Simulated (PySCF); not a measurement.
# C4H5FSi (SMILES C=C=C1[SiH2]C1F): levels of theory compared

Aim: a comparison of 3 runs (HF/STO-3G, HF/def2-SVP, BP86/6-31G) of C4H5FSi. 

The calculation is run with PySCF 2.14.0.

## 1. The structure to begin with

C4H5FSi: 11 atoms, total charge 0, spin state singlet. As SMILES, `C=C=C1[SiH2]C1F`. The coordinates come from a PBE0-D4/def2-TZVP relaxation.

Bond lengths: C1–C2 1.301 Å, C2–C3 1.290 Å, C3–Si4 1.826 Å, C3–C5 1.503 Å, Si4–C5 1.876 Å, C5–F6 1.370 Å, C1–H7 1.085 Å, C1–H8 1.085 Å, Si4–H9 1.477 Å, Si4–H10 1.480 Å, C5–H11 1.090 Å. Some angles: C1–C2–C3 179.1°, C2–C3–Si4 151.9°, C2–C3–C5 137.0°, Si4–C3–C5 67.8°, C3–Si4–C5 47.9°, C3–C5–Si4 64.3°, C3–C5–F6 117.4°, Si4–C5–F6 123.8°, C2–C1–H7 121.0°, C2–C1–H8 121.0°.

## 2. Energy and gradient at HF/STO-3G (run 1)

The input, run.py:

```python
import pyscf.grad
from pyscf import gto, scf

mol = gto.Mole()
mol.atom = '''
C   -1.816600  -0.760500   1.565400
C   -0.835800  -0.466800   0.762800
C    0.123500  -0.176300  -0.049800
Si   0.792400   0.068300  -1.731400
C    1.317500   0.735900  -0.059200
F    1.123300   2.032200   0.339500
H   -1.771200  -1.634600   2.205900
H   -2.701100  -0.135100   1.619100
H    0.013600   0.929100  -2.645000
H    1.607700  -0.973400  -2.396100
H    2.211900   0.324000   0.409300
'''
mol.verbose = 4
mol.max_memory = 1860
mol.basis = 'sto-3g'
mol.build()

mf = scf.RHF(mol)
mf.conv_tol = 1e-10
mf.kernel()
if not mf.converged:
    mf = mf.newton().run(mf.mo_coeff, mf.mo_occ)

etot = mf.e_tot
print('E(%s) = %.9f' % ('HF', etot))
grad = mf.Gradients().kernel()
mf.analyze()
```

Launch:

```sh
$ OMP_NUM_THREADS=1 python run.py
```

Standard output:

```text
PySCF version 2.14.0

[... 87 lines left out ...]
Two-electron Coulomb Energy =          513.586193204651181
[... 9 lines left out ...]
MO #7   energy= -5.98156558503406  occ= 2
[... 7 lines left out ...]
MO #15  energy= -0.68725487261565  occ= 2
[... 7 lines left out ...]
MO #23  energy= -0.403394572486086 occ= 2
[... 7 lines left out ...]
MO #31  energy= 0.567156958305627  occ= 0
[... 7 lines left out ...]
MO #39  energy= 1.35945104155789   occ= 0
[... 53 lines left out ...]
Dipole moment(X, Y, Z, Debye):  0.51928, -0.95686, -1.92567
```

It took 3.6 s on 1 thread of Intel Xeon at 2.70GHz, shared host; peak memory 0.12 GiB.

## 3. Energy and gradient at HF/def2-SVP (run 2)

The input, input.py:

```python
import pyscf.grad
from pyscf import gto, scf

system = gto.M(
    atom='''
C     -1.816600    -0.760500     1.565400
C     -0.835800    -0.466800     0.762800
C      0.123500    -0.176300    -0.049800
Si     0.792400     0.068300    -1.731400
C      1.317500     0.735900    -0.059200
F      1.123300     2.032200     0.339500
H     -1.771200    -1.634600     2.205900
H     -2.701100    -0.135100     1.619100
H      0.013600     0.929100    -2.645000
H      1.607700    -0.973400    -2.396100
H      2.211900     0.324000     0.409300
''',
    verbose=3,
    max_memory=1860,
    charge=0,
    basis='def2-svp',
)

mf = scf.RHF(system)
mf.conv_tol = 1e-10
mf.kernel()
if not mf.converged:
    mf = mf.newton().run(mf.mo_coeff, mf.mo_occ)

etot = mf.e_tot
print('Final energy', etot)
grad = mf.Gradients().kernel()
dip = mf.dip_moment()
pop, q = mf.mulliken_pop()
```

Launch:

```sh
$ OMP_NUM_THREADS=1 python input.py
```

Standard output:

```text
converged SCF energy = -542.327746746307
Final energy -542.3277467463067
[... 8 lines left out ...]
Dipole moment(X, Y, Z, Debye): -0.05058, -1.71891, -1.14722
[... 125 lines left out ...]
charge of   10H =      0.07359
```

Wall time 15 s (1 thread of Intel Xeon at 2.70GHz, shared host); peak memory 0.27 GiB.

## 4. Energy and forces at BP86/6-31G (run 3)

The input, run.py:

```python
from pyscf import gto, dft

system = gto.M(
    atom=[
    ('C', (-1.816600, -0.760500, 1.565400)),
    ('C', (-0.835800, -0.466800, 0.762800)),
    ('C', (0.123500, -0.176300, -0.049800)),
    ('Si', (0.792400, 0.068300, -1.731400)),
    ('C', (1.317500, 0.735900, -0.059200)),
    ('F', (1.123300, 2.032200, 0.339500)),
    ('H', (-1.771200, -1.634600, 2.205900)),
    ('H', (-2.701100, -0.135100, 1.619100)),
    ('H', (0.013600, 0.929100, -2.645000)),
    ('H', (1.607700, -0.973400, -2.396100)),
    ('H', (2.211900, 0.324000, 0.409300)),
],
    verbose=4,
    spin=0,
    charge=0,
    basis='6-31g',
    max_memory=1860,
)

calc0 = dft.RKS(system, xc='bp86')
calc0.conv_tol = 1e-10
calc0.grids.level = 5
calc0.kernel()
if not calc0.converged:
    calc0 = calc0.newton().run(calc0.mo_coeff, calc0.mo_occ)

etot = calc0.e_tot
print('E(%s) = %.9f' % ('BP86', etot))
grad = calc0.nuc_grad_method().kernel()
calc0.analyze()
```

Launch:

```sh
$ OMP_NUM_THREADS=1 python run.py
```

Standard output:

```text
PySCF version 2.14.0

[... 111 lines left out ...]
MO #3   energy= -9.99245327038747  occ= 2
[... 12 lines left out ...]
MO #16  energy= -0.455900811877392 occ= 2
[... 12 lines left out ...]
MO #29  energy= -0.00441621682360926 occ= 0
[... 12 lines left out ...]
MO #42  energy= 0.317759606984877  occ= 0
[... 12 lines left out ...]
MO #55  energy= 0.850315372244878  occ= 0
[... 12 lines left out ...]
MO #68  energy= 2.03009006548481   occ= 0
[... 82 lines left out ...]
Dipole moment(X, Y, Z, Debye): -0.06290, -1.38902, -0.53433
```

Run time: 39 s. Hardware: 1 thread of Intel Xeon at 2.70GHz, shared host; peak memory 0.68 GiB.

## 5. All runs side by side

```csv
run,level,integration grid,energy (Eh),dipole moment (D),HOMO energy (eV),LUMO energy (eV),wall time
1,HF/STO-3G,–,-536.001538,2.21,-7.13,7.69,3.6 s
2,HF/def2-SVP,–,-542.327747,2.07,-9.57,2.92,15 s
3,BP86/6-31G,5,-544.556100,1.49,-5.95,-1.46,39 s
```

## 6. Results

| quantity | value |
| --- | --- |
| run 3: total energy | -544.55610 Eh |
| run 3: dipole moment | 1.49 D |
| run 3: HOMO energy | -5.95 eV |
| run 3: LUMO energy | -1.46 eV |
| run 3: HOMO–LUMO gap | 4.48 eV |
| run 3: largest force on an atom | 2.355 eV/Å |

What this shows: The dipole moment (its size) runs from 1.49 D (BP86/6-31G) to 2.21 D (HF/STO-3G). The two ends differ in method and basis. The HOMO–LUMO gap runs from 4.48 eV (BP86/6-31G) to 14.81 eV (HF/STO-3G). In run 1 the basis is minimal, so the values are rough. All runs together took 57 s, the longest 39 s.
